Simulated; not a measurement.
# ClCrFO2: ladder of methods at one geometry, by script

How do the methods compare on ClCrFO2, in result and in cost? A script is to give a ladder of methods at one geometry; the system is ClCrFO2.

Computed with the Python package of the program. The levels of theory stand in the script.

## (1) The system

Bond lengths: O1–Cr2 1.968 Å, Cr2–O3 1.956 Å, Cr2–F4 1.983 Å, Cr2–Cl5 2.377 Å. Angles: O1–Cr2–O3 94.6°, O1–Cr2–F4 98.3°, O1–Cr2–Cl5 126.5°, O3–Cr2–F4 115.9°, O3–Cr2–Cl5 96.5°, F4–Cr2–Cl5 122.4°.

The script reads clcrfo2.xyz:

```xyz
5

O    -0.40860   -0.87290    1.69290
Cr   -0.12050    0.02180   -0.03640
O     1.72880   -0.58750   -0.22390
F    -1.47210   -0.96770   -1.09820
Cl    0.32230    2.33270   -0.37580
```

## (2) The code

The input, methods.py:

```python
'''ClCrFO2 at several levels of theory.'''

from pathlib import Path
import logging
import sys

import dft as az
import numpy as np

logging.basicConfig(stream=sys.stdout, format='%(name)s: %(message)s')
logger = logging.getLogger('dft_job')
logger.setLevel(logging.INFO)

BASIS = 'def2-SVP'

geometry = az.Crystal.molecule_from_extxyz('clcrfo2.xyz')

job = geometry.calculation().basis(gaussian=BASIS)

logger.info('functional    E (Ha)        dipole (D)   HOMO (eV)  LUMO (eV)')
for name in ['blyp', 'lc_wpbe', 'pbe0', 'pbe', 'b3lyp']:
    rep = job.functional(name).forces().orbitals().run(threads=1, runs_dir='runs').report
    lines = Path(rep['orbitals_path']).read_text().splitlines()
    field_of = lambda key: [line.split('=')[1].strip() for line in lines if line.startswith(key)]
    orbitals = [(27.211386 * float(e), s, float(n)) for e, s, n in zip(field_of('Ene='), field_of('Spin='), field_of('Occup='))]
    homo = max(e for e, _, n in orbitals if n > 0.5)
    lumo = min(e for e, _, n in orbitals if n < 0.5)
    dipole = 4.803205 * np.linalg.norm(rep['charge_distribution']['dipole_moment_e_ang'])
    logger.info(f'{name:10s} {rep["free_energy_ev"] / 27.211386246:14.6f} {dipole:9.3f} {homo:11.3f} {lumo:10.3f}')
```

## (3) The input behind the calls

The engine receives this input (first run):

```yaml
crystal:
  periodic: [false, false, false]
  atoms:
    - { symbol: O, position_ang: [-0.4086, -0.8729, 1.6929] }
    - { symbol: Cr, position_ang: [-0.1205, 0.0218, -0.0364] }
    - { symbol: O, position_ang: [1.7288, -0.5875, -0.2239] }
    - { symbol: F, position_ang: [-1.4721, -0.9677, -1.0982] }
    - { symbol: Cl, position_ang: [0.3223, 2.3327, -0.3758] }
basis:
  gaussian:
    orbitals: def2-SVP
hamiltonian:
  xc: blyp
output:
  orbitals: {}
  forces: true
```

## (4) Running it

Command:

```console
> python methods.py
```

The log of the run:

```text
dft_job: functional    E (Ha)        dipole (D)   HOMO (eV)  LUMO (eV)
dft_job: blyp         -1754.453400     1.761      -7.753     -6.941
dft_job: lc_wpbe      -1753.727899     1.158     -12.457     -5.259
dft_job: pbe0         -1753.628326     1.743      -9.721     -7.081
dft_job: pbe          -1753.758887     1.658      -7.934     -7.126
dft_job: b3lyp        -1754.324322     1.836      -9.353     -7.086
```

It took 40 s on 1 thread of Arm Neoverse V2, shared host; peak memory 0.28 GiB.

## (5) What changed from run to run

The engine's inputs for some of the other runs:

Run 2, against run 1:

```diff
@@ -13 +13 @@
-  xc: blyp
+  xc: lc_wpbe
```

Run 3, against run 1:

```diff
@@ -13 +13 @@
-  xc: blyp
+  xc: pbe0
```

Run 5, against run 1:

```diff
@@ -13 +13 @@
-  xc: blyp
+  xc: b3lyp
```

## (6) The runs side by side

From the records of these 5 runs:

```csv
run,functional,energy (eV),SCF cycles,CPU time (s)
1,blyp,-47741.1091,48,6.9
2,lc_wpbe,-47721.3672,50,15
3,pbe0,-47718.6577,16,5.2
4,pbe,-47722.2105,51,7.2
5,b3lyp,-47737.5967,16,5
```

Totals under unlike functionals or potentials can't be compared directly.

The fields below are those of run 1.

## (7) Pictures from the orbitals

The fields below are evaluated on a grid from the run's orbitals.

Frontier orbitals at BLYP/def2-SVP, with the share of their density that lies nearest to each atom:

```csv
orbital,energy (eV),lies on
HOMO-1,-8.21,Cl5 45 %; O3 24 %; O1 18 %
HOMO,-7.75,"O1, O3 about 45 % each; Cl5 8 %"
LUMO,-6.94,Cr2 58 %; O3 19 %; O1 14 %
```

ELF in a plane through or near 1 of the atoms.

Values, 10 rows by 14 columns:
```
0.00 0.00 0.00 0.00 0.00 0.00 0.00 0.00 0.00 0.00 0.00 0.00 0.00 0.00
0.00 0.00 0.00 0.00 0.00 0.00 0.00 0.00 0.00 0.00 0.00 0.00 0.00 0.00
0.00 0.00 0.02 0.12 0.13 0.02 0.00 0.00 0.00 0.00 0.00 0.00 0.00 0.00
0.00 0.02 0.38 0.72 0.73 0.47 0.08 0.03 0.03 0.01 0.00 0.00 0.00 0.00
0.00 0.11 0.59 0.87 0.82 0.68 0.09 0.05 0.16 0.12 0.01 0.00 0.00 0.00
0.00 0.07 0.53 0.83 0.80 0.55 0.07 0.23 0.78 0.81 0.32 0.01 0.00 0.00
0.00 0.00 0.11 0.33 0.28 0.09 0.08 0.57 0.75 0.80 0.48 0.02 0.00 0.00
0.00 0.00 0.00 0.00 0.00 0.00 0.01 0.15 0.49 0.51 0.16 0.00 0.00 0.00
0.00 0.00 0.00 0.00 0.00 0.00 0.00 0.00 0.01 0.01 0.00 0.00 0.00 0.00
0.00 0.00 0.00 0.00 0.00 0.00 0.00 0.00 0.00 0.00 0.00 0.00 0.00 0.00
```
The map spans 9.8 Å across and 8.3 Å up, centred on the molecule. Atoms in the plane (x, y in Å): O1 (1.3, -0.9).

log10 of the density (e/Å³) in the same plane.

Ten even steps from '0' (-4.0) to '9' (1.1):
```
0000000000000000000000000000
0000000000000000000000000000
0000000000000000000000000000
0000011111100000000000000000
0000223333222222221100000000
0012345554433333332200000000
0023456666554444433210000000
0134567777655444443310000000
0134667877665555554432000000
0134667877665666666543100000
0134567776655667787654200000
0023455665555567998754210000
0012344444444567998754210000
0000122333334456787654200000
0000000011122345665543100000
0000000000001133444321000000
0000000000000011222100000000
0000000000000000000000000000
0000000000000000000000000000
0000000000000000000000000000
```
The map spans 9.8 Å across and 8.3 Å up, centred on the molecule. Atoms in the plane (x, y in Å): O1 (1.3, -0.9).

On the surface of density 0.002 e/bohr³ the electrostatic potential runs from -0.61 V near F4 to 2.47 V near Cr2.

## (8) Summary of results

| quantity | value |
| --- | --- |
| runs compared | 5 |
| HOMO-LUMO gap of the mean field (BLYP/def2-SVP) | 0.81 eV |

**Reading.** All 5 runs converged, in 16 to 51 cycles. What to keep in mind:
- The geometry is a force-field or estimated start, not a minimum of this method, and the basis set is short of its limit. A lower total doesn't mark the better method: functionals have no common bound, and MP2 and coupled cluster aren't variational.
- b3lyp holds the VWN-RPA fit, as in Gaussian; the form of ORCA and Turbomole is b3lyp5.
- Levels such as HOMO and LUMO are orbital energies: with these approximate functionals they aren't the ionisation energy and electron affinity, and their gap isn't the fundamental gap.
